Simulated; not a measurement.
# NaBe4: what a guessed cell relaxes into, part 2 of 3

Where does this trial cell of NaBe4 go when cell and atoms are let free?

DFT PBE, scalar-relativistic, plane waves, PAW.

## Step 3: A loose first relaxation

Input file input.yaml:

```yaml
crystal:
  lattice:
    - [4.45083642, 0.0, 0.0]
    - [0.0, 4.45083642, 0.0]
    - [0.0, 0.0, 4.65240183]
  atoms:
    - { symbol: Na, position: [0.0, 0.0, 0.2245] }
    - { symbol: Na, position: [0.0, 0.0, 0.7245] }
    - { symbol: Be, position: [0.14399999, 0.32800001, 0.0] }
    - { symbol: Be, position: [0.67199999, 0.14399999, 0.0] }
    - { symbol: Be, position: [0.85600001, 0.67199999, 0.0] }
    - { symbol: Be, position: [0.32800001, 0.85600001, 0.0] }
    - { symbol: Be, position: [0.85600001, 0.32800001, 0.5] }
    - { symbol: Be, position: [0.32800001, 0.14399999, 0.5] }
    - { symbol: Be, position: [0.14399999, 0.67199999, 0.5] }
    - { symbol: Be, position: [0.67199999, 0.85600001, 0.5] }
basis:
  ecutwfc: 420
kpoints:
  mp_grid: { grid: [4, 4, 4] }
hamiltonian:
  xc: pbe
scf:
  occupations: { method: gaussian, width: 0.1 }
  lower_state_search: "off"
output:
  forces: true
  stress: true
  eigenvalues: true
relax:
  adjacent_minimum: "off"
  f_tol: 0.04
  max_steps: 70
  cell: { stress_tol: 0.4 }
```

On the command line:

```bash
> dft run input.yaml --threads 1 --pin off --max-ram 2560MiB --backend cpu --events-out ev --progress --plain --runs-dir out
```

What it wrote:

```text
Warning: RAYON_NUM_THREADS=1 ignored (pool sized by the plan → 1); use --threads N
Engine: dft, aarch64-unknown-linux-gnu
Pseudopotentials: kind: paw
Pseudopotential: Na, paw, valence charge 9, recommended cutoff 420 eV (normal), Na.paw
Pseudopotential: Be, paw, valence charge 2, recommended cutoff 420 eV (normal), Be.paw
Functional definition: PBE
  parameter kappa = 0.804
  parameter beta = 0.06672455060314922
  exchange = pbe_x(kappa = kappa, mu = beta*pi^2/3)
  correlation = pbe_c(beta = beta)
Crystal: 10 atoms, lattice volume = 92.164 Å³
Basis set: ecut = 420 eV, 1815 PW (Γ), exchange–correlation on 60×60×64 points (8 copies of the dense FFT grid, shifted against one another)
Bands: 27, of which v1, the nominal top of the filled ones, is band 17 counted from 1 (16 counted from 0)
Symmetry: 8 space group operations
Space group: P4cc (ITA 103), of the structure as read, at distance tolerance 4.5e-5 Å
k-points: 18 of 64 (time reversal used)
Non-local potential: Na, projectors of the file, l = 0: 3, l = 1: 2, l = 2: 1
Non-local potential: Be, projectors of the file, l = 0: 2, l = 1: 2, l = 2: 1
PAW form: soft (Blöchl's): semilocal exchange-correlation on the pseudo side does not see the compensation charge
PAW one-centre angular grid: Na, 110 points (default); XC on 64 Gauss nodes
PAW one-centre angular grid: Be, 110 points (default); XC on 64 Gauss nodes
Initial density: superposition of atomic densities (neutral atoms: chi_scale 0, normalization atom), corrected by the library's trained network
Initial wavefunctions: pseudopotential atomic-orbital guess
Functional: x = pbe(κ = 0.804, μ = 0.2195149727645171), c = pbe(β = 0.06672455060314922)
SCF iter   1: F=—  HF=-3692.910756 eV  |F-HF|=—  |Δ(HF+E_count)|=         —  Δρ=9.07e-3  dr2=8.43e-2  ethr=1.77e-3  ⟨swp⟩=7.1  Hψ=2813  notcnv=0  defer=12
preconditioner: auto → Kerker (q_TF=auto, 2.311 Å⁻¹)  [metal: Δε(μ)=0.077 eV  Ē_g=7.650 eV  σ=0.100 eV  W_gap=0.41  n_scr=18 (ndim 8)  ℏωp=16.4 eV  f_vac=0.000  D(μ)=1.97/eV (n_scr^D=14)]
SCF iter   2: F=—  HF=-3692.892015 eV  |F-HF|=—  |Δ(HF+E_count)|=   1.87e-2  Δρ=5.77e-3  dr2=3.19e-2  ethr=2.48e-4  ⟨swp⟩=1.0  Hψ=630  notcnv=0  defer=17
SCF iter   3: F=—  HF=-3692.884480 eV  |F-HF|=—  |Δ(HF+E_count)|=   7.54e-3  Δρ=1.11e-3  dr2=1.33e-3  ethr=9.39e-5  ⟨swp⟩=1.7  Hψ=535  notcnv=0  defer=17
SCF iter   4: F=—  HF=-3692.884024 eV  |F-HF|=—  |Δ(HF+E_count)|=   4.56e-4  Δρ=1.96e-4  dr2=2.79e-5  ethr=3.91e-6  ⟨swp⟩=2.2  Hψ=699  notcnv=0  defer=17
SCF iter   5: F=—  HF=-3692.884350 eV  |F-HF|=—  |Δ(HF+E_count)|=   3.27e-4  Δρ=3.17e-5  dr2=1.10e-6  ethr=8.21e-8  ⟨swp⟩=2.6  Hψ=690  notcnv=0  defer=17
SCF iter   6: F=-3692.884351 eV  HF=-3692.884351 eV  |F-HF|=3.72e-9  |Δ(HF+E_count)|=   1.41e-7  Δρ=4.97e-6  dr2=2.52e-8  ethr=2.94e-10  ⟨swp⟩=9.7  Hψ=2381  notcnv=0
SCF 1 converged in 6 iterations: F = -3692.884351 eV  dr2 = 2.52e-8
relax step   1: F+E_penalty+E_count = -3692.88435061 eV  Δ(F+E_penalty+E_count) = +0.000e0 eV  max|allowed force component| = 5.104e0 eV/Å  Δτ_max = 0.0000 Å  P = +51.062 GPa  Ω = 92.164 Å³  (6 SCF iters, dr2 threshold 1.00e-7 eV, accepted)
Crystal: 10 atoms, lattice volume = 90.405 Å³
Basis set: ecut = 420 eV, 1729 PW (Γ), exchange–correlation on 60×60×64 points (8 copies of the dense FFT grid, shifted against one another)
Initial density: handed on by an earlier stage of this run
Initial wavefunctions: those handed on with the density
SCF iter   1: F=—  HF=-3699.255704 eV  |F-HF|=—  |Δ(HF+E_count)|=         —  Δρ=2.63e-2  dr2=1.48e0  ethr=3.10e-3  ⟨swp⟩=6.2  Hψ=2358  notcnv=0  defer=9
preconditioner: auto → Kerker (q_TF=auto, 2.318 Å⁻¹)  [metal: Δε(μ)=0.063 eV  Ē_g=7.947 eV  σ=0.100 eV  W_gap=0.35  n_scr=18 (ndim 8)  ℏωp=16.6 eV  f_vac=0.000  D(μ)=2.01/eV (n_scr^D=14)]
SCF iter   2: F=—  HF=-3698.993905 eV  |F-HF|=—  |Δ(HF+E_count)|=   2.62e-1  Δρ=1.54e-2  dr2=5.46e-1  ethr=3.10e-3  ⟨swp⟩=1.2  Hψ=635  notcnv=0  defer=16
SCF iter   3: F=—  HF=-3698.833473 eV  |F-HF|=—  |Δ(HF+E_count)|=   1.60e-1  Δρ=1.70e-3  dr2=4.96e-3  ethr=1.61e-3  ⟨swp⟩=2.0  Hψ=634  notcnv=0  defer=69
SCF iter   4: F=—  HF=-3698.831817 eV  |F-HF|=—  |Δ(HF+E_count)|=   1.66e-3  Δρ=9.55e-4  dr2=6.43e-4  ethr=1.46e-5  ⟨swp⟩=2.3  Hψ=767  notcnv=0  defer=74
SCF iter   5: F=—  HF=-3698.832192 eV  |F-HF|=—  |Δ(HF+E_count)|=   3.74e-4  Δρ=1.05e-4  dr2=8.47e-6  ethr=1.89e-6  ⟨swp⟩=2.0  Hψ=764  notcnv=0  defer=74
SCF iter   6: F=-3698.832190 eV  HF=-3698.832190 eV  |F-HF|=6.81e-9  |Δ(HF+E_count)|=   1.36e-6  Δρ=1.93e-5  dr2=3.80e-7  ethr=2.94e-9  ⟨swp⟩=9.7  Hψ=2648  notcnv=0
SCF 2 converged in 6 iterations: F = -3698.832190 eV  dr2 = 3.80e-7
relax step   2: F+E_penalty+E_count = -3698.83219034 eV  Δ(F+E_penalty+E_count) = -5.948e0 eV  max|allowed force component| = 3.147e0 eV/Å  Δτ_max = 0.1723 Å  P = +40.825 GPa  Ω = 90.405 Å³  energy of the carried Pulay correction = +4.400e-4 eV  (6 SCF iters, dr2 threshold 1.00e-6 eV, accepted)
Crystal: 10 atoms, lattice volume = 100.219 Å³
Basis set: ecut = 420 eV, 1969 PW (Γ), exchange–correlation on 60×60×64 points (8 copies of the dense FFT grid, shifted against one another)
iter 1 solved again at ethr=1.40e-3 eV; its pass at ethr=3.10e-3 eV (dr2=4.75e-1 eV) is discarded
SCF iter   1: F=—  HF=-3702.965490 eV  |F-HF|=—  |Δ(HF+E_count)|=         —  Δρ=1.52e-2  dr2=4.78e-1  ethr=1.40e-3  ⟨swp⟩=1.4  Hψ=2840  notcnv=0
preconditioner: auto → Resta (q_TF=auto, 2.278 Å⁻¹)  ε∞=5.5  [insulator: Δε(μ)=0.220 eV  Ē_g=7.413 eV  σ=0.100 eV  W_gap=0.65  n_scr=18 (ndim 8)  ℏωp=15.7 eV  f_vac=0.000  D(μ)=1.49/eV (n_scr^D=6)  ε∞_Penn≈5.5]
SCF iter   2: F=—  HF=-3702.848801 eV  |F-HF|=—  |Δ(HF+E_count)|=   1.17e-1  Δρ=7.98e-3  dr2=1.22e-1  ethr=1.40e-3  ⟨swp⟩=1.7  Hψ=524  notcnv=0
SCF iter   3: F=—  HF=-3702.809394 eV  |F-HF|=—  |Δ(HF+E_count)|=   3.94e-2  Δρ=8.57e-4  dr2=1.11e-3  ethr=3.59e-4  ⟨swp⟩=2.0  Hψ=742  notcnv=0  defer=6
SCF iter   4: F=—  HF=-3702.809138 eV  |F-HF|=—  |Δ(HF+E_count)|=   2.55e-4  Δρ=4.07e-4  dr2=1.13e-4  ethr=3.27e-6  ⟨swp⟩=2.1  Hψ=758  notcnv=0  defer=6
SCF iter   5: F=—  HF=-3702.809880 eV  |F-HF|=—  |Δ(HF+E_count)|=   7.42e-4  Δρ=5.63e-5  dr2=6.67e-6  ethr=3.33e-7  ⟨swp⟩=2.2  Hψ=665  notcnv=0  defer=6
SCF iter   6: F=-3702.809878 eV  HF=-3702.809878 eV  |F-HF|=1.03e-9  |Δ(HF+E_count)|=   1.88e-6  Δρ=1.69e-5  dr2=2.39e-7  ethr=2.94e-9  ⟨swp⟩=6.9  Hψ=2150  notcnv=0
SCF 3 converged in 6 iterations: F = -3702.809878 eV  dr2 = 2.39e-7
relax step   3: F+E_penalty+E_count = -3702.80987807 eV  Δ(F+E_penalty+E_count) = -3.978e0 eV  max|allowed force component| = 1.714e0 eV/Å  Δτ_max = 0.0963 Å  P = +21.811 GPa  Ω = 100.219 Å³  energy of the carried Pulay correction = -1.913e-3 eV  (6 SCF iters, dr2 threshold 1.00e-6 eV, accepted)
[... from here on, the SCF cycles and remarks between the steps are left out ...]
relax step   4: F+E_penalty+E_count = -3705.12937257 eV  Δ(F+E_penalty+E_count) = -2.319e0 eV  max|allowed force component| = 7.782e-1 eV/Å  Δτ_max = 0.1011 Å  P = +7.088 GPa  Ω = 114.196 Å³  energy of the carried Pulay correction = -4.879e-3 eV  (6 SCF iters, dr2 threshold 1.00e-6 eV, accepted)
relax step   5: F+E_penalty+E_count = -3705.94160702 eV  Δ(F+E_penalty+E_count) = -8.122e-1 eV  max|allowed force component| = 2.504e-1 eV/Å  Δτ_max = 0.2000 Å  P = +4.673 GPa  Ω = 119.829 Å³  energy of the carried Pulay correction = -5.966e-3 eV  (6 SCF iters, dr2 threshold 1.00e-6 eV, accepted)
relax step   6: F+E_penalty+E_count = -3706.28696716 eV  Δ(F+E_penalty+E_count) = -3.454e-1 eV  max|allowed force component| = 4.061e-1 eV/Å  Δτ_max = 0.0482 Å  P = -1.215 GPa  Ω = 127.824 Å³  energy of the carried Pulay correction = -7.414e-3 eV  (6 SCF iters, dr2 threshold 1.00e-6 eV, accepted)
relax step   7: F+E_penalty+E_count = -3706.77851675 eV  Δ(F+E_penalty+E_count) = -4.915e-1 eV  max|allowed force component| = 1.502e-1 eV/Å  Δτ_max = 0.0617 Å  P = -4.147 GPa  Ω = 130.399 Å³  energy of the carried Pulay correction = -7.859e-3 eV  (6 SCF iters, dr2 threshold 1.00e-6 eV, accepted)
relax step   8: F+E_penalty+E_count = -3707.23641278 eV  Δ(F+E_penalty+E_count) = -4.579e-1 eV  max|allowed force component| = 8.795e-2 eV/Å  Δτ_max = 0.0451 Å  P = -4.581 GPa  Ω = 128.828 Å³  energy of the carried Pulay correction = -7.589e-3 eV  (6 SCF iters, dr2 threshold 1.00e-6 eV, accepted)
relax step   9: F+E_penalty+E_count = -3707.52140431 eV  Δ(F+E_penalty+E_count) = -2.850e-1 eV  max|allowed force component| = 1.944e-2 eV/Å  Δτ_max = 0.0282 Å  P = -2.424 GPa  Ω = 122.966 Å³  energy of the carried Pulay correction = -6.547e-3 eV  (6 SCF iters, dr2 threshold 1.00e-6 eV, accepted)
relax step  10: F+E_penalty+E_count = -3707.56005842 eV  Δ(F+E_penalty+E_count) = -3.865e-2 eV  max|allowed force component| = 1.530e-2 eV/Å  Δτ_max = 0.0567 Å  P = +0.648 GPa  Ω = 116.324 Å³  energy of the carried Pulay correction = -5.297e-3 eV  (6 SCF iters, dr2 threshold 1.00e-6 eV, accepted)
relax step  11: F+E_penalty+E_count = -3707.57027806 eV  Δ(F+E_penalty+E_count) = -1.022e-2 eV  max|allowed force component| = 4.154e-2 eV/Å  Δτ_max = 0.0257 Å  P = +0.003 GPa  Ω = 117.089 Å³  energy of the carried Pulay correction = -5.445e-3 eV  (5 SCF iters, dr2 threshold 1.00e-6 eV, accepted)
relax step  12: F+E_penalty+E_count = -3707.58141455 eV  Δ(F+E_penalty+E_count) = -1.114e-2 eV  max|allowed force component| = 4.081e-2 eV/Å  Δτ_max = 0.0187 Å  P = -0.359 GPa  Ω = 117.232 Å³  energy of the carried Pulay correction = -5.472e-3 eV  (5 SCF iters, dr2 threshold 9.46e-7 eV, accepted)
relax step  13: F+E_penalty+E_count = -3707.60334370 eV  Δ(F+E_penalty+E_count) = -2.193e-2 eV  max|allowed force component| = 4.211e-2 eV/Å  Δτ_max = 0.0125 Å  P = -0.308 GPa  Ω = 116.443 Å³  energy of the carried Pulay correction = -5.320e-3 eV  (5 SCF iters, dr2 threshold 1.00e-6 eV, accepted)
relax step  14: F+E_penalty+E_count = -3707.54764223 eV  Δ(F+E_penalty+E_count) = +5.570e-2 eV  max|allowed force component| = 1.572e-1 eV/Å  Δτ_max = 0.0246 Å  P = +0.903 GPa  Ω = 115.147 Å³  energy of the carried Pulay correction = -5.067e-3 eV  (5 SCF iters, dr2 threshold 1.00e-6 eV, rejected (line search))
relax step  15: F+E_penalty+E_count = -3707.60533117 eV  Δ(F+E_penalty+E_count) = -1.987e-3 eV  max|allowed force component| = 4.061e-3 eV/Å  Δτ_max = 0.0093 Å  P = -0.070 GPa  Ω = 116.169 Å³  energy of the carried Pulay correction = -5.267e-3 eV  (6 SCF iters, accepted)
relax step  16: F+E_penalty+E_count = -3707.65366762 eV  Δ(F+E_penalty+E_count) = -4.834e-2 eV  max|allowed force component| = 4.463e-3 eV/Å  Δτ_max = 0.0000 Å  P = +0.481 GPa  Ω = 116.169 Å³  stress off target by 7.74e-1 GPa  SCF on the basis re-selected at this cell (its energy is not comparable with the rows above)  (6 SCF iters)
relax step  17: F+E_penalty+E_count = -3707.65621102 eV  Δ(F+E_penalty+E_count) = -2.543e-3 eV  max|allowed force component| = 7.450e-3 eV/Å  Δτ_max = 0.0097 Å  P = +0.063 GPa  Ω = 117.150 Å³  energy of the carried Pulay correction = -1.521e-4 eV  (4 SCF iters, dr2 threshold 1.00e-6 eV, accepted)
iter 1 solved again at ethr=1.42e-7 eV; its pass at ethr=3.10e-3 eV (dr2=4.83e-5 eV) is discarded
SCF iter   1: F=—  HF=-3707.656750 eV  |F-HF|=—  |Δ(HF+E_count)|=         —  Δρ=1.39e-4  dr2=8.48e-7  ethr=1.42e-7  ⟨swp⟩=3.0  Hψ=3615  notcnv=0
preconditioner: auto → Kerker (q_TF=auto, 2.220 Å⁻¹)  [metal: Δε(μ)=0.067 eV  Ē_g=6.839 eV  σ=0.100 eV  W_gap=0.35  n_scr=18 (ndim 8)  ℏωp=14.6 eV  f_vac=0.000  D(μ)=2.54/eV (n_scr^D=18)]
SCF iter   2: F=—  HF=-3707.656334 eV  |F-HF|=—  |Δ(HF+E_count)|=   4.16e-4  Δρ=7.06e-5  dr2=3.78e-7  ethr=2.49e-9  ⟨swp⟩=2.0  Hψ=792  notcnv=0
SCF iter   3: F=—  HF=-3707.656363 eV  |F-HF|=—  |Δ(HF+E_count)|=   2.89e-5  Δρ=7.61e-6  dr2=7.55e-8  ethr=1.11e-9  ⟨swp⟩=2.6  Hψ=738  notcnv=0
SCF iter   4: F=—  HF=-3707.656363 eV  |F-HF|=—  |Δ(HF+E_count)|=   1.30e-7  Δρ=3.48e-6  dr2=1.73e-8  ethr=2.22e-10  ⟨swp⟩=1.3  Hψ=506  notcnv=0
SCF iter   5: F=-3707.656363 eV  HF=-3707.656363 eV  |F-HF|=2.86e-9  |Δ(HF+E_count)|=   2.92e-8  Δρ=1.27e-6  dr2=5.93e-10  ethr=1.88e-11  ⟨swp⟩=4.4  Hψ=1431  notcnv=0
SCF 18 converged in 5 iterations: F = -3707.656363 eV  dr2 = 5.93e-10
relax step  18: F+E_penalty+E_count = -3707.65636307 eV  Δ(F+E_penalty+E_count) = -1.521e-4 eV  max|allowed force component| = 7.456e-3 eV/Å  Δτ_max = 0.0000 Å  P = +0.061 GPa  Ω = 117.150 Å³  stress off target by 1.02e-1 GPa  SCF on the basis re-selected at this cell (its energy is not comparable with the rows above)  (5 SCF iters)
basis re-selected at this cell: Δ(F+E_penalty+E_count) = -1.521e-4 eV, ΔP = -0.002 GPa vs the last step (what re-selecting the basis moved, of the pressure what is left beyond the Pulay correction that the steps carried, after the strain that the cell walked since its last selection, with what the two solves' SCF thresholds leave and, on support functions, any second-order correction that the steps lacked; it is no measure of the basis error at this ecutwfc). This SCF's stress stands 1.02e-1 GPa from its target on what of the cell is left free (relax.cell.stress_tol is 4.00e-1 GPa) and its largest allowed force component is 7.46e-3 eV/Å (relax.f_tol is 4.00e-2 eV/Å): within both
SCF converged after 5 iterations
Free energy (F): -3707.656363 eV
Harris-Foulkes:  -3707.656363 eV  (|F-HF|=2.86e-9)
Internal energy: -3707.643665 eV  (E = F + TS)
E sigma→0 (E₀):  -3707.650014 eV
Entropy (-TS):   -0.012699 eV (-1.270 meV/atom)
Fermi energy:    5.559808 eV
--- Per-component energies (eV) ---
  E_band       = -396.569484
  E_kinetic    = 391.539565
  E_local      = -3067.220506  (includes V_loc(G=0)·N_el)
  E_nonlocal   = 269.009947
  E_hartree    = 1178.468576
  E_xc         = -228.475924
  E_vxc        = -256.632730  (∫ρ·V_xc dr)
  E_paw        = -1002.438257  (= ΣΔE_a)
  E_vpaw       = -90.203106  (= ΣTr[D̂ρ^β])
  E_aug_tail   = -0.000054  (compensation charges beyond the density's cutoff)
  E_ewald      = -1248.527012
  E_smearing   = -0.012699  (= −TS)
  E_closure    = 0.000000  (closes the sum)
  Σ components = -3707.656363   (vs F -3707.656363, Δ=0.00e0)
--- Forces (eV/Å), atoms counted from 1 ---
  atom   1  Na     0.00000000    -0.00000000    -0.00018562
  atom   2  Na    -0.00000000     0.00000000    -0.00018562
  atom   3  Be     0.00745581     0.00364355     0.00036820
  atom   4  Be    -0.00364355     0.00745581     0.00036820
  atom   5  Be    -0.00745581    -0.00364355     0.00036820
  atom   6  Be     0.00364355    -0.00745581     0.00036820
  atom   7  Be    -0.00745581     0.00364355     0.00036820
  atom   8  Be     0.00364355     0.00745581     0.00036820
  atom   9  Be     0.00745581    -0.00364355     0.00036820
  atom  10  Be    -0.00364355    -0.00745581     0.00036820
  max |Σ_I F_I| component: 2.57e-3 eV/Å
--- Stress (GPa, compression-positive) ---
        0.102206       0.000000      -0.000000
        0.000000       0.102206      -0.000000
       -0.000000      -0.000000      -0.020966
  P = ⅓ Tr σ = 0.0611 GPa (0.611 kbar)
--- Band table (eV; the first three rows and the last of 18) ---
  k-point 0: bands = ["-48.3874", "-47.9765", "-21.3342", "-20.1350", "-20.1350", "-19.8091", "-19.8091", "-19.4043", "-2.9475", "0.8827", "1.5058", "1.5058", "1.6806", "2.3147", "4.6172", "5.7223", "5.9809", "6.7437", "6.7437", "7.6820", "7.6820", "7.8700", "8.8266", "8.8367", "8.8675", "8.8675", "10.7774"]
  k-point 1: bands = ["-48.3290", "-48.0385", "-21.0643", "-20.0880", "-20.0880", "-19.8575", "-19.8575", "-19.7012", "-2.5256", "0.6639", "1.2894", "1.9251", "1.9251", "2.1913", "4.2601", "5.0552", "5.0552", "5.2781", "6.0130", "8.0575", "8.1911", "8.1911", "8.9367", "9.2973", "9.5931", "9.5931", "10.8103"]
  k-point 2: bands = ["-48.1856", "-48.1856", "-20.3962", "-20.3962", "-19.9735", "-19.9735", "-19.9735", "-19.9735", "-1.2843", "-1.2843", "2.4778", "2.4778", "3.1538", "3.1538", "3.1538", "3.1538", "3.6918", "3.6918", "6.6646", "6.6646", "9.0374", "9.0374", "9.0374", "9.0374", "10.2520", "10.2520", "13.5404"]
  k-point 17: bands = ["-48.1856", "-48.1856", "-20.3961", "-20.3961", "-19.9740", "-19.9740", "-19.9740", "-19.9740", "0.1326", "0.1326", "0.7622", "0.7622", "0.7622", "0.7622", "3.1104", "3.1104", "7.3532", "7.3532", "7.3532", "7.3532", "10.0810", "10.0810", "10.1888", "10.1888", "10.9046", "10.9046", "11.6872"]
--- Relaxed structure (16 steps of the walk, 15 accepted, 2 SCFs on fresh bases) ---
  F+E_penalty+E_count = -3707.65636307 eV   max|allowed force component| = 7.456e-3 eV/Å   (the final SCF, on the basis selected at the relaxed cell)
  cell:  # Å, volume = 117.1500 Å³
    - [5.2889861697566, 1.3307653928040286e-32, -1.6545485645861782e-17]
    - [7.994080880124022e-33, 5.2889861697566, 2.353153778362917e-32]
    - [-1.729478247080719e-17, 2.459721254983136e-32, 4.187911610740322]
  atoms:
    - { symbol: Na, position: [3.1582607498330433e-18, 5.115498183641518e-19, 0.24576062417602193] }
    - { symbol: Na, position: [3.1582607498330395e-18, 5.115498183641512e-19, 0.7457606241760221] }
    - { symbol: Be, position: [0.20344093107940658, 0.4766410362602396, -0.00531515604400547] }
    - { symbol: Be, position: [0.5233589637397603, 0.20344093107940658, -0.005315156044005485] }
    - { symbol: Be, position: [0.7965590689205935, 0.5233589637397603, -0.005315156044005476] }
    - { symbol: Be, position: [0.4766410362602396, 0.7965590689205935, -0.0053151560440054604] }
    - { symbol: Be, position: [0.7965590689205935, 0.4766410362602396, 0.4946848439559946] }
    - { symbol: Be, position: [0.4766410362602396, 0.20344093107940658, 0.4946848439559946] }
    - { symbol: Be, position: [0.20344093107940658, 0.5233589637397603, 0.4946848439559946] }
    - { symbol: Be, position: [0.5233589637397603, 0.7965590689205935, 0.4946848439559946] }
```

It took 59 s on 1 thread of Arm Neoverse V2, shared host; peak memory 0.34 GiB.

Step by step:

| step | energy from step 1 (eV/cell) | largest force component (eV/Å) | pressure (GPa) | volume (Å³) |
| --- | --- | --- | --- | --- |
| 1 | 0.0000 | 5.1037 | 51.06 | 92.16 |
| 2 | -5.9478 | 3.1473 | 40.82 | 90.41 |
| 3 | -9.9255 | 1.7140 | 21.81 | 100.22 |
| 4 | -12.2450 | 0.7782 | 7.09 | 114.20 |
| 5 | -13.0573 | 0.2504 | 4.67 | 119.83 |
| 6 | -13.4026 | 0.4061 | -1.22 | 127.82 |
| 7 | -13.8942 | 0.1502 | -4.15 | 130.40 |
| 8 | -14.3521 | 0.0879 | -4.58 | 128.83 |
| 9 | -14.6371 | 0.0194 | -2.42 | 122.97 |
| 10 | -14.6757 | 0.0153 | 0.65 | 116.32 |
| 11 | -14.6859 | 0.0415 | 0.00 | 117.09 |
| 12 | -14.6971 | 0.0408 | -0.36 | 117.23 |
| 13 | -14.7190 | 0.0421 | -0.31 | 116.44 |
| 14 | -14.6633 | 0.1572 | 0.90 | 115.15 |
| 15 | -14.7210 | 0.0041 | -0.07 | 116.17 |
| 16 | -14.7693 | 0.0045 | 0.48 | 116.17 |
| 17 | -14.7719 | 0.0075 | 0.06 | 117.15 |
| 18 | -14.7720 | 0.0075 | 0.06 | 117.15 |

Step 1 is the start. Steps 16, 18 each repeat the geometry before them on a plane-wave basis chosen anew, so the energy can jump there without any move. Step 14 was tried and not accepted.

|  | before | after | change |
| --- | --- | --- | --- |
| a (Å) | 4.451 | 5.289 | +18.8 % |
| b (Å) | 4.451 | 5.289 | +18.8 % |
| c (Å) | 4.652 | 4.188 | -10.0 % |
| volume (Å³/atom) | 9.22 | 11.72 | +27.1 % |
| shortest distance (Å) | 1.906 | 2.094 | +9.9 % |
| space group (0.01 Å) | P4cc | P4/mcc | changed |

Forces and stress were held to the start's 8 operations: a distortion of lower symmetry was not tested.

(Continued in part 3 of 3.)
